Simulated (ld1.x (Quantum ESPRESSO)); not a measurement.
**Si: generating and testing an RRKJ potential**

Aim: build the potential from the settings below, then test how well it stands in for the atom: other configurations, scattering, ghost states and the plane-wave cutoff that it needs.

Method: ld1.x (Quantum ESPRESSO) 7.5, PBEsol, scalar-relativistic.

**1. Starting point**

Typed settings, in words:

```json
{"element": "silicon (Si, Z = 14)", "type": "norm-conserving RRKJ (Kleinman–Bylander form)", "frozen core": "[Ne]", "valence charge": "4", "reference configuration": "3s2 3p0 (charge +2)", "partial waves": "3s (bound): rc 1.56 bohr; 3p (bound, empty): rc 1.96 bohr; 3d channel at 0.25 Ry: rc 1.80 bohr", "local potential": "all-electron potential smoothed inside 1.90 bohr (lloc = -2)", "core correction": "not asked for"}
```

The outer shells as boxes (Hund's rule for the drawing; the calculation is spin-unpolarised):

```
[Ne] core
3s [↑↓]
3p [  ][  ][  ]
```

**2. Generating the potential**

File Si.in:

```
 &input
   title='Si', zed=14., rel=1, dft='PBESOL', iswitch=3,
   config='[Ne] 3s2 3p0 3d-2',
   nld=3, rlderiv=2.15, eminld=-4.0, emaxld=5.0, deld=0.02
 /
 &inputp
   pseudotype=2, tm=.false., lloc=-2, rcloc=1.90,
   nlcc=.false.,
   file_pseudopw='Si.UPF', file_wfcaegen='ae.wfc', file_wfcncgen='nc.wfc', file_beta='beta', file_chi='chi'
 /
3
3S  1  0   2.00   0.00  1.56  1.56  0.0
3P  2  1   0.00   0.00  1.96  1.96  0.0
3D  3  2  -2.00   0.25  1.80  1.80  0.0
 &test
   configts(1)='3s2 3p0'
 /
```

The run is started by

```console
$ ld1.x < Si.in > Si.out
```

The output, Si.out (without the banner and most projector matrices):

```text
     Program LD1 v.7.5
     --------------------------- All-electron run ----------------------------

     Si
     scalar relativistic calculation

     atomic number is 14.00
     dft =PBESOL   lsd =0 sic =0 latt =0  beta=0.20 tr2=1.0E-14
     Exchange-correlation= PBESOL
                           (   1   4  10   8   0   0   0)
     mesh =1141 r(mesh) = 100.57892 a.u. xmin = -7.00 dx = 0.01250
     1 Ry =  13.60569312 eV, c = 137.03599908

     n l     nl                  e(Ry)          e(Ha)          e(eV)
     1 0     1S 1( 2.00)      -132.6080       -66.3040     -1804.2234
     2 0     2S 1( 2.00)       -11.7906        -5.8953      -160.4193
     2 1     2P 1( 6.00)        -8.5818        -4.2909      -116.7617
     3 0     3S 1( 2.00)        -2.0939        -1.0470       -28.4891
     3 1     3P 1( 0.00)        -1.5048        -0.7524       -20.4743

     final scf error:  6.5E-15 reached in  19 iterations

     Etot =    -576.857661 Ry,    -288.428831 Ha,   -7848.548313 eV

     Ekin =     578.243028 Ry,     289.121514 Ha,    7867.397187 eV
     Encl =   -1360.220529 Ry,    -680.110264 Ha,  -18506.743094 eV
     Eh   =     244.291959 Ry,     122.145979 Ha,    3323.761422 eV
     Exc  =     -39.172119 Ry,     -19.586059 Ha,    -532.963828 eV

     normalization and overlap integrals

     s(1S/1S) =  1.000000  <r> =   0.1114  <r2> =    0.0167  r(max) =   0.0723
     s(2S/2S) =  1.000000  <r> =   0.5680  <r2> =    0.3855  r(max) =   0.4543
     s(2P/2P) =  1.000000  <r> =   0.5365  <r2> =    0.3630  r(max) =   0.3861
     s(3S/3S) =  1.000000  <r> =   1.9519  <r2> =    4.3625  r(max) =   1.6878
     s(3P/3P) =  1.000000  <r> =   2.2289  <r2> =    5.7509  r(max) =   1.9126

     ------------------------ End of All-electron run ------------------------

     --------------------- Generating NC pseudopotential ---------------------

      Generating local potential from pseudized AE potential:
      Matching radius rcloc =   1.9000
      Enforcing V''(0)=0 (lloc=-2)

      Local pseudo, rcloc= 1.889 Estimated cut-off energy=     7.94 Ry

      Wfc   3S  rcut= 1.546  Estimated cut-off energy=       50.96 Ry
      This function has    0 nodes for 0 < r <    1.546

      Wfc   3P  rcut= 1.937  Estimated cut-off energy=       46.34 Ry
      This function has    0 nodes for 0 < r <    1.937

      Wfc   3D  rcut= 1.797  Estimated cut-off energy=       72.02 Ry
      This function has    0 nodes for 0 < r <    1.797

     ------------------- End of pseudopotential generation -------------------

     [... the all-electron block is printed once more ...]


     Computing logarithmic derivative in   2.15375
     Message from routine run_pseudo:
     Warning: convergence not achieved
     Computing logarithmic derivative in   2.15375
     Computing the partial wave expansion
     R is outside the sphere for l=    0 j= 0.00
     R is outside the sphere for l=    1 j= 0.00
     R is outside the sphere for l=    2 j= 0.00

     ---------------------- Testing the pseudopotential ----------------------

     Si
     scalar relativistic calculation

     atomic number is 14.00   valence charge is  4.00
     dft =PBESOL   lsd =0 sic =0 latt =0  beta=0.20 tr2=1.0E-14
     mesh =1141 r(mesh) = 100.57892 xmin = -7.00 dx = 0.01250

     n l     nl             e AE (Ry)        e PS (Ry)    De AE-PS (Ry)
     1 0     3S   1( 2.00)       -2.09391       -2.09391        0.00001
     2 1     3P   1( 0.00)       -1.50483       -1.50484        0.00000

     eps = 2.1E-13  iter =201

     Etot =    -576.857661 Ry,    -288.428831 Ha,   -7848.548313 eV
     Etotps =    -5.733203 Ry,      -2.866602 Ha,     -78.004205 eV

     Ekin =       1.389340 Ry,       0.694670 Ha,      18.902940 eV
     Encl =      -8.660089 Ry,      -4.330044 Ha,    -117.826507 eV
     Ehrt =       1.834984 Ry,       0.917492 Ha,      24.966224 eV
     Ecxc =      -0.987884 Ry,      -0.493942 Ha,     -13.440842 eV
     Epseu=       0.690445 Ry,       0.345222 Ha,       9.393980 eV

     ---------------------- End of pseudopotential test ----------------------
```

Wall time 2.5 s (1 thread of Neoverse-V2, shared host). (Generation and the later configuration tests together.)

All-electron and pseudo partial waves u(r) = r·R(r), from the program's wave files:

| r (bohr) | 3s AE | 3s PS |
| --- | --- | --- |
| 0.098 | 0.1432 | 0.0071 |
| 0.196 | -0.1366 | 0.0189 |
| 0.294 | -0.3307 | 0.0393 |
| 0.392 | -0.3797 | 0.0711 |
| 0.490 | -0.3204 | 0.1157 |
| 0.588 | -0.1981 | 0.1727 |
| 0.686 | -0.0473 | 0.2402 |
| 0.784 | 0.1091 | 0.3153 |
| 0.882 | 0.2573 | 0.3943 |
| 0.980 | 0.3896 | 0.4733 |
| 1.078 | 0.5025 | 0.5487 |
| 1.176 | 0.5950 | 0.6172 |
| 1.274 | 0.6678 | 0.6764 |
| 1.372 | 0.7223 | 0.7245 |
| 1.470 | 0.7600 | 0.7601 |
| 1.568 | 0.7825 | 0.7825 |
| 1.666 | 0.7920 | 0.7920 |
| 1.764 | 0.7900 | 0.7900 |
| 1.862 | 0.7787 | 0.7787 |
| 1.960 | 0.7597 | 0.7597 |
| 2.058 | 0.7345 | 0.7345 |
| 2.156 | 0.7047 | 0.7047 |
| 2.254 | 0.6714 | 0.6714 |
| 2.352 | 0.6358 | 0.6358 |
| 2.450 | 0.5989 | 0.5989 |
| 2.548 | 0.5614 | 0.5614 |

**3. Configuration tests**

File Si.test.in:

```
 &input
   title='Si', zed=14., rel=1, dft='PBESOL', iswitch=2,
   config='[Ne] 3s2 3p0 3d-2'
 /
 &test
   file_pseudo='Si.UPF', nconf=8,
   configts(1)='3s2 3p0',
   configts(2)='3s2 3p2',
   configts(3)='3s2 3p1',
   configts(4)='3s1 3p0',
   configts(5)='3s2 3p2.3',
   configts(6)='3s1 3p3',
   configts(7)='3s1 3p2',
   configts(8)='3s2 3p1.5'
 /
```

The run is started by

```console
$ ld1.x < Si.test.in > Si.test.out
```

Si.test.out, the pseudopotential blocks, each with the warnings that came before it:

```text
     Warning: convergence not achieved
     ---------------------- Testing the pseudopotential ----------------------

     Si
     scalar relativistic calculation

     atomic number is 14.00   valence charge is  4.00
     dft =PBESOL   lsd =0 sic =0 latt =0  beta=0.20 tr2=1.0E-14
     mesh =1141 r(mesh) = 100.57892 xmin = -7.00 dx = 0.01250

     n l     nl             e AE (Ry)        e PS (Ry)    De AE-PS (Ry)
     1 0     3S   1( 2.00)       -2.09391       -2.09391        0.00001
     2 1     3P   1( 0.00)       -1.50483       -1.50484        0.00000

     eps = 9.1E-14  iter =201

     Etot =    -576.857661 Ry,    -288.428831 Ha,   -7848.548313 eV
     Etotps =    -5.733203 Ry,      -2.866602 Ha,     -78.004205 eV

     Ekin =       1.389340 Ry,       0.694670 Ha,      18.902940 eV
     Encl =      -8.660089 Ry,      -4.330044 Ha,    -117.826507 eV
     Ehrt =       1.834984 Ry,       0.917492 Ha,      24.966224 eV
     Ecxc =      -0.987884 Ry,      -0.493942 Ha,     -13.440842 eV
     Epseu=       0.690445 Ry,       0.345222 Ha,       9.393980 eV

     ---------------------- End of pseudopotential test ----------------------

     Warning: convergence not achieved
     ---------------------- Testing the pseudopotential ----------------------

     Si
     [...]
     n l     nl             e AE (Ry)        e PS (Ry)    De AE-PS (Ry)
     1 0     3S   1( 2.00)       -0.79147       -0.79244        0.00097
     2 1     3P   1( 2.00)       -0.29819       -0.29840        0.00021

     eps = 1.6E-12  iter =201

     Etot =    -578.597829 Ry,    -289.298915 Ha,   -7872.224505 eV
     Etotps =    -7.474279 Ry,      -3.737140 Ha,    -101.692750 eV
     dEtot_ae =      -1.740168 Ry
     dEtot_ps =      -1.741076 Ry,   Delta E=       0.000908 Ry

     [...]
     ---------------------- End of pseudopotential test ----------------------

     Warning: convergence not achieved
     ---------------------- Testing the pseudopotential ----------------------

     Si
     [...]
     n l     nl             e AE (Ry)        e PS (Ry)    De AE-PS (Ry)
     1 0     3S   1( 2.00)       -1.39551       -1.39662        0.00111
     2 1     3P   1( 1.00)       -0.85454       -0.85511        0.00057

     eps = 4.5E-13  iter =201

     Etot =    -578.030952 Ry,    -289.015476 Ha,   -7864.511746 eV
     Etotps =    -6.906952 Ry,      -3.453476 Ha,     -93.973875 eV
     dEtot_ae =      -1.173291 Ry
     dEtot_ps =      -1.173749 Ry,   Delta E=       0.000458 Ry

     [...]
     ---------------------- End of pseudopotential test ----------------------

     Warning: convergence not achieved
     ---------------------- Testing the pseudopotential ----------------------

     Si
     [...]
     n l     nl             e AE (Ry)        e PS (Ry)    De AE-PS (Ry)
     1 0     3S   1( 1.00)       -2.89271       -2.88523       -0.00748  !
     2 1     3P   1( 0.00)       -2.25619       -2.25092       -0.00527  !

     eps = 3.5E-13  iter =201

     Etot =    -574.366136 Ry,    -287.183068 Ha,   -7814.649383 eV
     Etotps =    -3.244314 Ry,      -1.622157 Ha,     -44.141146 eV
     dEtot_ae =       2.491525 Ry
     dEtot_ps =       2.488889 Ry,   Delta E=       0.002636 Ry

     [...]
     ---------------------- End of pseudopotential test ----------------------

     Warning: convergence not achieved
     ---------------------- Testing the pseudopotential ----------------------

     Si
     [...]
     n l     nl             e AE (Ry)        e PS (Ry)    De AE-PS (Ry)
     1 0     3S   1( 2.00)       -0.63651       -0.63735        0.00084
     2 1     3P   1( 2.30)       -0.15663       -0.15670        0.00007

     eps = 1.7E-12  iter =201

     Etot =    -578.665689 Ry,    -289.332845 Ha,   -7873.147788 eV
     Etotps =    -7.542184 Ry,      -3.771092 Ha,    -102.616637 eV
     dEtot_ae =      -1.808028 Ry
     dEtot_ps =      -1.808980 Ry,   Delta E=       0.000952 Ry

     [...]
     ---------------------- End of pseudopotential test ----------------------

     Warning: convergence not achieved
     ---------------------- Testing the pseudopotential ----------------------

     Si
     [...]
     n l     nl             e AE (Ry)        e PS (Ry)    De AE-PS (Ry)
     1 0     3S   1( 1.00)       -0.84646       -0.84723        0.00077
     2 1     3P   1( 3.00)       -0.34141       -0.34153        0.00012

     eps = 2.2E-12  iter =201

     Etot =    -578.098533 Ry,    -289.049266 Ha,   -7865.431232 eV
     Etotps =    -6.974264 Ry,      -3.487132 Ha,     -94.889691 eV
     dEtot_ae =      -1.240872 Ry
     dEtot_ps =      -1.241060 Ry,   Delta E=       0.000189 Ry

     [...]
     ---------------------- End of pseudopotential test ----------------------

     Warning: convergence not achieved
     ---------------------- Testing the pseudopotential ----------------------

     Si
     [...]
     n l     nl             e AE (Ry)        e PS (Ry)    De AE-PS (Ry)
     1 0     3S   1( 1.00)       -1.44883       -1.44943        0.00060
     2 1     3P   1( 2.00)       -0.90079       -0.90098        0.00019

     eps = 2.8E-12  iter =201

     Etot =    -577.486398 Ry,    -288.743199 Ha,   -7857.102712 eV
     Etotps =    -6.361908 Ry,      -3.180954 Ha,     -86.558167 eV
     dEtot_ae =      -0.628737 Ry
     dEtot_ps =      -0.628705 Ry,   Delta E=      -0.000032 Ry

     [...]
     ---------------------- End of pseudopotential test ----------------------

     Warning: convergence not achieved
     ---------------------- Testing the pseudopotential ----------------------

     Si
     [...]
     n l     nl             e AE (Ry)        e PS (Ry)    De AE-PS (Ry)
     1 0     3S   1( 2.00)       -1.07904       -1.08016        0.00113
     2 1     3P   1( 1.50)       -0.56219       -0.56263        0.00044

     eps = 5.8E-13  iter =201

     Etot =    -578.384058 Ry,    -289.192029 Ha,   -7869.315998 eV
     Etotps =    -7.260334 Ry,      -3.630167 Ha,     -98.781877 eV
     dEtot_ae =      -1.526397 Ry
     dEtot_ps =      -1.527131 Ry,   Delta E=       0.000734 Ry

     [...]
     ---------------------- End of pseudopotential test ----------------------
```

The tests as a table, with energies relative to 3s2 3p0. A star marks tests that logged a warning.

```tsv
valence configuration	charge	ΔE all-electron (eV)	error AE − PS (meV)
3s2 3p2 *	0	-23.676	+12
3s2 3p1 *	+1	-15.963	+6.2
3s1 3p0 *	+3	33.899	+36
3s2 3p2.3 *	-0.3	-24.599	+13
3s1 3p3 *	0	-16.883	+2.6
3s1 3p2 *	+1	-8.554	-0.4
3s2 3p1.5 *	+0.5	-20.768	+10.0
```

**4. Scattering by logarithmic derivatives**

Taken from the files of the generation run. The phase is arctan(r·u′/u) with u = r·R, unwrapped, with energies in Ry. A pole is an energy at which the radial function vanishes at the test radius. The pseudo phase is shifted by a multiple of π to meet the all-electron one at the reference energy. Levels narrower than the energy grid can be missing from the poles. The last column is the largest difference on the grid between −1 and +1 Ry.

| channel | radius (bohr) | reference (Ry) | poles AE | poles PS | window around the reference with phases within 0.05 rad (Ry) | largest difference near zero (rad) |
| --- | --- | --- | --- | --- | --- | --- |
| s | 2.15 | -2.09 | -0.14 | -0.19 | below 2.0 | 0.014 |
| p | 2.15 | -1.50 | 0.81 | 0.75 | below 3.1 | 0.007 |
| d | 2.15 | 0.25 | 1.60 | 1.62 | below 3.8 | 0.006 |

Phases (rad) along the scan:

| E (Ry) | s AE | s PS | p AE | p PS |
| --- | --- | --- | --- | --- |
| -4.00 | 1.129 | 1.127 | 1.221 | 1.219 |
| -3.52 | 1.006 | 1.004 | 1.165 | 1.163 |
| -3.04 | 0.752 | 0.749 | 1.077 | 1.074 |
| -2.56 | 0.114 | 0.112 | 0.917 | 0.914 |
| -2.08 | -0.788 | -0.788 | 0.566 | 0.564 |
| -1.60 | -1.217 | -1.218 | -0.214 | -0.214 |
| -1.12 | -1.401 | -1.404 | -0.945 | -0.946 |
| -0.64 | -1.502 | -1.506 | -1.265 | -1.268 |
| -0.16 | -1.568 | -1.574 | -1.417 | -1.421 |
| 0.32 | -1.618 | -1.628 | -1.507 | -1.513 |
| 0.80 | -1.662 | -1.676 | -1.570 | -1.577 |
| 1.28 | -1.703 | -1.726 | -1.619 | -1.629 |
| 1.76 | -1.747 | -1.785 | -1.663 | -1.678 |
| 2.24 | -1.799 | -1.866 | -1.707 | -1.728 |
| 2.72 | -1.867 | -2.001 | -1.755 | -1.789 |
| 3.20 | -1.966 | -2.297 | -1.815 | -1.872 |
| 3.68 | -2.134 | -3.101 | -1.897 | -2.008 |
| 4.16 | -2.471 | -4.007 | -2.031 | -2.285 |
| 4.64 | -3.149 | -4.353 | -2.289 | -2.961 |

**5. Plane-wave convergence, by spherical Bessel functions**

This step uses the generator's waves and projectors in a separate script. Basis: spherical Bessel functions vanishing at 20 bohr, q² up to the cutoff; potential fixed at the reference.

All-electron valence levels (Ry): 3s -2.0939, 3p -1.5048. The lowest levels of each channel (Ry) by cutoff; the last column sums, over occupied levels, occupation times the distance from the level at 400 Ry. A positive value at high cutoff is not a bound level.

| cutoff (Ry) | s #1 | p #1 | d #1 | f #1 | Σ f·Δε (mRy) |
| --- | --- | --- | --- | --- | --- |
| 8 | -2.0234 | -1.4943 | -0.7337 | -0.2856 | 140.8 |
| 12 | -2.0745 | -1.4954 | -0.7527 | -0.2858 | 38.7 |
| 15 | -2.0852 | -1.4982 | -0.7594 | -0.2858 | 17.1 |
| 18 | -2.0918 | -1.5002 | -0.7677 | -0.2858 | 4.1 |
| 21 | -2.0931 | -1.5018 | -0.7720 | -0.2858 | 1.4 |
| 25 | -2.0936 | -1.5035 | -0.7753 | -0.2858 | 0.5 |
| 35 | -2.0937 | -1.5047 | -0.7798 | -0.2858 | 0.1 |
| 400 | -2.0938 | -1.5047 | -0.7804 | -0.2858 | 0.0 |

The sum stays within 10 mRy from 18 Ry and within 1 mRy from 25 Ry. The sum leaves out empty levels, which can need more. Ghost test: no level below the all-electron spectrum of its channel (s, p, d, f tested).

**6. Outcome**

| quantity | value |
| --- | --- |
| cutoffs for 10 and 1 mRy, occupied levels | 18 Ry and 25 Ry |
| bound ghosts | none found |
| largest test error (AE − PS) | +36 meV, for 3s1 3p0 (one of 8 tests with a warning) |
| largest phase difference near zero energy, channels read | 0.014 rad |

In words: The worst unpolarised test, 3s1 3p0, is off by 36 meV on 33.9 eV; by total energies transferability rates as fair. By its cutoff, 18 Ry for the looser tolerance, it is soft on the atom at that tolerance. It is free of bound ghosts as far as tested. Near zero energy the phases of the channels with partial waves agree within 0.014 rad. These are tests on the free atom; a crystal test is still owed.
